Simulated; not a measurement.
# CH2BrF: interaction energy of a dimer with the counterpoise correction

How strongly do two molecules of CH2BrF bind, and how much of that is basis error? A script is to give the interaction energy of a dimer with the counterpoise correction; the system is CH2BrF. SMILES: FCBr.

Computed with the Python package of the program. Level of theory: B3LYP+D4/def2-SVP.

### 1 The system

Bond lengths: F1–C2 1.339 Å, C2–Br3 1.965 Å, C2–H4 1.135 Å, C2–H5 1.077 Å. Angles: F1–C2–Br3 112.9°, F1–C2–H4 104.2°, F1–C2–H5 109.2°, Br3–C2–H4 111.4°, Br3–C2–H5 108.5°, H4–C2–H5 110.7°.

The script holds or builds the structure itself.

### 2 The code

Input file run_dimer.py:

```python
"""Interaction energy of two CH2BrF molecules, with the counterpoise correction."""

import dft as az

FIRST = [
    ("F", (0.6967, 1.1538, 0.1688)),
    ("C", (0.1099, -0.0472, 0.0841)),
    ("Br", (-1.6159, 0.0105, -0.8547)),
    ("H", (0.8634, -0.6862, -0.4747)),
    ("H", (-0.0542, -0.4311, 1.0766)),
]
SECOND = [
    ("F", (-3.6895, 2.569, -4.8263)),
    ("C", (-2.5703, 3.1547, -4.3809)),
    ("Br", (-1.7568, 2.1973, -2.8694)),
    ("H", (-1.8824, 3.1628, -5.2837)),
    ("H", (-2.7982, 4.1588, -4.066)),
]

def energy(atoms, ghosts=()):
    molecule = az.Crystal.molecule()
    for symbol, xyz in atoms:
        molecule = molecule.atom(symbol, xyz)
    calc = (
        molecule.calculation()
        .basis(gaussian="def2-SVP")
        .functional("b3lyp", dispersion="d4")
    )
    deck = calc.input()
    if ghosts:
        deck = deck.set(az.key.basis.gaussian.ghost_atoms, [{"symbol": s, "position_ang": list(xyz)} for s, xyz in ghosts])
    return az.Session.from_dict(deck).plan().execute().report["free_energy_ev"]

# monomers in their own basis and in the basis of the dimer
both = energy(FIRST + SECOND)
alone = energy(FIRST) + energy(SECOND)
ghosted = energy(FIRST, SECOND) + energy(SECOND, FIRST)
print(f"dimer {both:.6f} eV")
print(f"interaction, uncorrected   {23.060548 * (both - alone):8.3f} kcal/mol")
print(f"interaction, counterpoise  {23.060548 * (both - ghosted):8.3f} kcal/mol")
print(f"basis-set superposition    {23.060548 * (alone - ghosted):8.3f} kcal/mol")
```

### 3 The input behind the calls

The package turns the script's settings into the engine's input (first run):

```yaml
crystal:
  periodic: [false, false, false]
  atoms:
    - { symbol: F, position_ang: [0.6967, 1.1538, 0.1688] }
    - { symbol: C, position_ang: [0.1099, -0.0472, 0.0841] }
    - { symbol: Br, position_ang: [-1.6159, 0.0105, -0.8547] }
    - { symbol: H, position_ang: [0.8634, -0.6862, -0.4747] }
    - { symbol: H, position_ang: [-0.0542, -0.4311, 1.0766] }
    - { symbol: F, position_ang: [-3.6895, 2.569, -4.8263] }
    - { symbol: C, position_ang: [-2.5703, 3.1547, -4.3809] }
    - { symbol: Br, position_ang: [-1.7568, 2.1973, -2.8694] }
    - { symbol: H, position_ang: [-1.8824, 3.1628, -5.2837] }
    - { symbol: H, position_ang: [-2.7982, 4.1588, -4.066] }
basis:
  gaussian:
    orbitals: def2-SVP
hamiltonian:
  xc: b3lyp
  dispersion: d4
```

### 4 Launch

Command:

```sh
> python run_dimer.py
```

The program printed:

```text
dimer -147643.461891 eV
interaction, uncorrected      4.016 kcal/mol
interaction, counterpoise     4.903 kcal/mol
basis-set superposition       0.887 kcal/mol
```

Wall time 15 s (1 thread of Intel Xeon Platinum 8488C (Sapphire Rapids), shared host); peak memory 0.44 GiB.

### 5 Inputs of later runs

The engine's inputs for some of the other runs:

Run 2, against run 1:

```diff
@@ -9,5 +8,0 @@
-    - { symbol: F, position_ang: [-3.6895, 2.569, -4.8263] }
-    - { symbol: C, position_ang: [-2.5703, 3.1547, -4.3809] }
-    - { symbol: Br, position_ang: [-1.7568, 2.1973, -2.8694] }
-    - { symbol: H, position_ang: [-1.8824, 3.1628, -5.2837] }
-    - { symbol: H, position_ang: [-2.7982, 4.1588, -4.066] }
```

Run 3, against run 1:

```diff
@@ -4,5 +3,0 @@
-    - { symbol: F, position_ang: [0.6967, 1.1538, 0.1688] }
-    - { symbol: C, position_ang: [0.1099, -0.0472, 0.0841] }
-    - { symbol: Br, position_ang: [-1.6159, 0.0105, -0.8547] }
-    - { symbol: H, position_ang: [0.8634, -0.6862, -0.4747] }
-    - { symbol: H, position_ang: [-0.0542, -0.4311, 1.0766] }
```

Run 4, against run 1:

```diff
@@ -9,5 +8,0 @@
-    - { symbol: F, position_ang: [-3.6895, 2.569, -4.8263] }
-    - { symbol: C, position_ang: [-2.5703, 3.1547, -4.3809] }
-    - { symbol: Br, position_ang: [-1.7568, 2.1973, -2.8694] }
-    - { symbol: H, position_ang: [-1.8824, 3.1628, -5.2837] }
-    - { symbol: H, position_ang: [-2.7982, 4.1588, -4.066] }
@@ -16,0 +12,6 @@
+    ghost_atoms:
+      - { symbol: F, position_ang: [-3.6895, 2.569, -4.8263] }
+      - { symbol: C, position_ang: [-2.5703, 3.1547, -4.3809] }
+      - { symbol: Br, position_ang: [-1.7568, 2.1973, -2.8694] }
+      - { symbol: H, position_ang: [-1.8824, 3.1628, -5.2837] }
+      - { symbol: H, position_ang: [-2.7982, 4.1588, -4.066] }
```

Lines on the test bed's own set-up are left out of the output.

### 6 What each run gave

One row for each of the 5 runs:

```tsv
run	system	ghost atoms	energy (eV)	SCF cycles	CPU time (s)
1	C2H4Br2F2	not set	-147643.4619	17	4.9
2	CH2BrF	not set	-73821.8180	16	1.1
3	CH2BrF	not set	-73821.8180	16	1.1
4	CH2BrF	a list of 5	-73821.8406	16	3.7
5	CH2BrF	a list of 5	-73821.8339	16	3
```

Totals carry meaning only in balanced differences at one level of theory.

### 7 Summary of results

```
                        quantity           value
 interaction energy, uncorrected  4.016 kcal/mol
interaction energy, counterpoise  4.903 kcal/mol
                   runs compared               5
```

**Reading.** The pair is unbound at this geometry and level. Uncorrected it is 4.016 kcal/mol, with the counterpoise correction 4.903 kcal/mol; the difference, 0.89 kcal/mol, is the superposition error. The pose is repulsive. Caveats:
- The dimer is a generated trial pose of unrelaxed monomers, not a minimum, so the figure is no binding energy, and the basis set is small.
- b3lyp holds the VWN-RPA fit, as in Gaussian; the form of ORCA and Turbomole is b3lyp5.
